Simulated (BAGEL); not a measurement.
# TiNH2Cl3 (SMILES [NH2][Ti]([Cl])([Cl])[Cl]): HF/6-31G(d) (density fitting with qzvpp-jkfit, spherical functions)

What is the vertical singlet–triplet gap of TiNH2Cl3 at HF/6-31G* (density fitting with qzvpp-jkfit, spherical functions)? 

The results are computed with BAGEL 1.2.2.

## (1) Starting point

The species is TiNH2Cl3 (7 atoms), meant as a singlet with charge 0. SMILES: `[NH2][Ti]([Cl])([Cl])[Cl]`. The shape is that of a PBE0-D4/def2-TZVP optimisation.

Bond lengths: N1–Ti2 1.838 Å, Ti2–Cl3 2.181 Å, Ti2–Cl4 2.192 Å, Ti2–Cl5 2.181 Å, N1–H6 1.012 Å, N1–H7 1.012 Å. Angles: N1–Ti2–Cl3 107.1°, N1–Ti2–Cl4 109.3°, N1–Ti2–Cl5 107.2°, Cl3–Ti2–Cl4 109.6°, Cl3–Ti2–Cl5 114.1°, Cl4–Ti2–Cl5 109.4°, Ti2–N1–H6 124.2°, Ti2–N1–H7 124.2°, H6–N1–H7 111.5°.

## (2) A single-point energy at HF/6-31G(d) (density fitting with qzvpp-jkfit, spherical functions)

The input, calc.json:

```json
{ "bagel" : [

{
  "title" : "molecule",
  "basis" : "6-31gs.json",
  "df_basis" : "qzvpp-jkfit",
  "angstrom" : true,
  "geometry" : [
    { "atom" : "N", "xyz" : [   -0.676400,    0.479600,    0.813100 ] },
    { "atom" : "Ti", "xyz" : [    0.416000,   -0.273300,   -0.459100 ] },
    { "atom" : "Cl", "xyz" : [    1.922500,   -1.442100,    0.599700 ] },
    { "atom" : "Cl", "xyz" : [   -0.771400,   -1.594700,   -1.742800 ] },
    { "atom" : "Cl", "xyz" : [    1.232300,    1.358700,   -1.654500 ] },
    { "atom" : "H", "xyz" : [   -1.200200,    1.334700,    0.679200 ] },
    { "atom" : "H", "xyz" : [   -0.861700,    0.068900,    1.718900 ] }
  ]
},
{ "title" : "hf" },
{ "title" : "print", "file" : "orbitals.molden", "orbitals" : true }

]}
```

The basis set 6-31G* is read from a file made from the Basis Set Exchange's data (not shown).

On the command line:

```bash
BAGEL_NUM_THREADS=1 BAGEL calc.json > calc.out
```

What it wrote:

```text
* using 1 threads per process

  ===============================================================
  ===============================================================

  *** Geometry ***

  { "atom" : "N", "xyz" : [     -1.278211,      0.906313,      1.536536 ] },
  { "atom" : "Ti", "xyz" : [      0.786126,     -0.516462,     -0.867573 ] },
  { "atom" : "Cl", "xyz" : [      3.632998,     -2.725174,      1.133269 ] },
  { "atom" : "Cl", "xyz" : [     -1.457735,     -3.013546,     -3.293415 ] },
  { "atom" : "Cl", "xyz" : [      2.328710,      2.567571,     -3.126552 ] },
  { "atom" : "H", "xyz" : [     -2.268049,      2.522217,      1.283502 ] },
  { "atom" : "H", "xyz" : [     -1.628377,      0.130202,      3.248250 ] },

  Number of auxiliary basis functions:      761

  Since a DF basis is specified, we compute 2- and 3-index integrals:
    o Being stored without compression. Storage requirement is 0.068 GB

  Number of basis functions:      106
  Number of electrons      :       82

    * METHOD: MOLECULE                             0.64

  *** RHF ***

  === Nuclear Repulsion ===
   532.6293890790

      * DIIS with orbital gradients will be used.

  === RHF iteration (6-31gs.json) ===
      0      -2282.15782091          0.01849094           0.25
      1      -2281.16402065          0.04870357           0.20
      2      -2282.57767561          0.00433267           0.20
      3      -2282.59288052          0.00114336           0.20
      4      -2282.59436817          0.00039162           0.20
      5      -2282.59461007          0.00010751           0.21
      6      -2282.59465140          0.00004452           0.21
      7      -2282.59466036          0.00002265           0.20
      8      -2282.59466241          0.00000758           0.20
      9      -2282.59466262          0.00000330           0.20
     10      -2282.59466266          0.00000193           0.20
     11      -2282.59466267          0.00000070           0.21
     12      -2282.59466267          0.00000029           0.20
     13      -2282.59466267          0.00000014           0.21
     14      -2282.59466267          0.00000007           0.20
     15      -2282.59466267          0.00000004           0.20
     16      -2282.59466267          0.00000002           0.21
     17      -2282.59466267          0.00000001           0.20
     18      -2282.59466267          0.00000000           0.20
    * SCF iteration converged.

    * Permanent dipole moment:
           (    0.787302,    -0.615154,    -1.013651) a.u.

    * METHOD: HF                                   4.29

    * METHOD: PRINT                                0.01

  ===============================================================
```

Wall time 5.4 s (1 thread of Intel Xeon 6975P-C (Granite Rapids), shared host); peak memory 0.27 GiB.

## (3) The triplet at the same level

The input, input.json:

```json
{ "bagel": [

{
  "title": "molecule",
  "basis": "6-31gs.json",
  "df_basis": "qzvpp-jkfit",
  "angstrom": true,
  "geometry": [
    { "atom": "N", "xyz": [      -0.676400,       0.479600,       0.813100 ] },
    { "atom": "Ti", "xyz": [       0.416000,      -0.273300,      -0.459100 ] },
    { "atom": "Cl", "xyz": [       1.922500,      -1.442100,       0.599700 ] },
    { "atom": "Cl", "xyz": [      -0.771400,      -1.594700,      -1.742800 ] },
    { "atom": "Cl", "xyz": [       1.232300,       1.358700,      -1.654500 ] },
    { "atom": "H", "xyz": [      -1.200200,       1.334700,       0.679200 ] },
    { "atom": "H", "xyz": [      -0.861700,       0.068900,       1.718900 ] }
  ]
},

{ "title": "uhf", "charge": 0, "nopen": 2 },

{ "title": "print", "file": "orbitals.molden", "orbitals": true }

]}
```

The basis set 6-31G* is read from a file made from the Basis Set Exchange's data (not shown).

On the command line:

```bash
BAGEL_NUM_THREADS=1 BAGEL input.json > input.out
```

What it wrote:

```text
* using 1 threads per process

  ===============================================================
  ===============================================================

  *** Geometry ***

  { "atom" : "N", "xyz" : [     -1.278211,      0.906313,      1.536536 ] },
  { "atom" : "Ti", "xyz" : [      0.786126,     -0.516462,     -0.867573 ] },
  { "atom" : "Cl", "xyz" : [      3.632998,     -2.725174,      1.133269 ] },
  { "atom" : "Cl", "xyz" : [     -1.457735,     -3.013546,     -3.293415 ] },
  { "atom" : "Cl", "xyz" : [      2.328710,      2.567571,     -3.126552 ] },
  { "atom" : "H", "xyz" : [     -2.268049,      2.522217,      1.283502 ] },
  { "atom" : "H", "xyz" : [     -1.628377,      0.130202,      3.248250 ] },

  Number of auxiliary basis functions:      761

  Since a DF basis is specified, we compute 2- and 3-index integrals:
    o Being stored without compression. Storage requirement is 0.068 GB

  Number of basis functions:      106
  Number of electrons      :       82

    * METHOD: MOLECULE                             0.59

  *** Open-shell HF ***

  === Nuclear Repulsion ===
   532.6293890790

      * DIIS with orbital gradients will be used.

  === UHF iteration (6-31gs.json) ===
      0      -2281.93105453          0.03111420           0.44
      1      -2280.67146132          0.10348969           0.42
      2      -2281.03753647          0.06111172           0.41
      3      -2282.37559487          0.02685599           0.43
      4      -2282.55409010          0.00488060           0.41
      5      -2282.56446314          0.00114639           0.41
      6      -2282.56610234          0.00041706           0.43
      7      -2282.56652487          0.00020879           0.41
      8      -2282.56672813          0.00014098           0.42
      9      -2282.56682744          0.00011655           0.41
     10      -2282.56689872          0.00010283           0.41
     11      -2282.56698650          0.00008514           0.40
     12      -2282.56711805          0.00005043           0.41
     13      -2282.56715848          0.00002999           0.42
     14      -2282.56716485          0.00002049           0.41
     15      -2282.56716782          0.00001289           0.41
     16      -2282.56716850          0.00000748           0.41
     17      -2282.56716873          0.00000357           0.41
     18      -2282.56716882          0.00000212           0.41
     19      -2282.56716886          0.00000177           0.41
     20      -2282.56716888          0.00000158           0.41
     21      -2282.56716890          0.00000145           0.41
     22      -2282.56716891          0.00000135           0.40
     23      -2282.56716892          0.00000124           0.40
     24      -2282.56716895          0.00000108           0.41
     25      -2282.56716896          0.00000094           0.40
     26      -2282.56716897          0.00000084           0.40
[... 45 lines of this table left out ...]
     72      -2282.56716904          0.00000002           0.42
     73      -2282.56716904          0.00000002           0.41
     74      -2282.56716904          0.00000002           0.42
     75      -2282.56716904          0.00000002           0.42
     76      -2282.56716904          0.00000002           0.42
     77      -2282.56716904          0.00000002           0.43
     78      -2282.56716904          0.00000001           0.44
     79      -2282.56716904          0.00000001           0.43
     80      -2282.56716904          0.00000001           0.41
     81      -2282.56716904          0.00000001           0.39
     82      -2282.56716904          0.00000001           0.39
     83      -2282.56716904          0.00000001           0.39
     84      -2282.56716904          0.00000001           0.41
    * SCF iteration converged.

    * S^2 (UHF) is 2.0106

    * Permanent dipole moment:
           (    2.098965,    -1.389627,    -2.372216) a.u.

    * METHOD: UHF                                 35.59

    * METHOD: PRINT                                0.01

  ===============================================================
```

Wall time 37 s (1 thread of Intel Xeon 6975P-C (Granite Rapids), shared host); peak memory 0.27 GiB.

## (4) What came out

At HF/6-31G* (density fitting with qzvpp-jkfit, spherical functions):

| quantity | value |
| --- | --- |
| singlet: total energy | -2282.59466 Eh |
| singlet: dipole moment | 3.62 D |
| singlet: HOMO energy | -11.90 eV |
| singlet: LUMO energy | 0.61 eV |
| singlet: HOMO–LUMO gap | 12.51 eV |
| triplet: total energy | -2282.56717 Eh |
| triplet: dipole moment | 8.79 D |
| triplet: ⟨S²⟩ | 2.011 |
| vertical energy of the triplet above the singlet | 0.748 eV |

What this shows: At this shape the triplet lies 0.75 eV (72.2 kJ/mol) above the singlet.
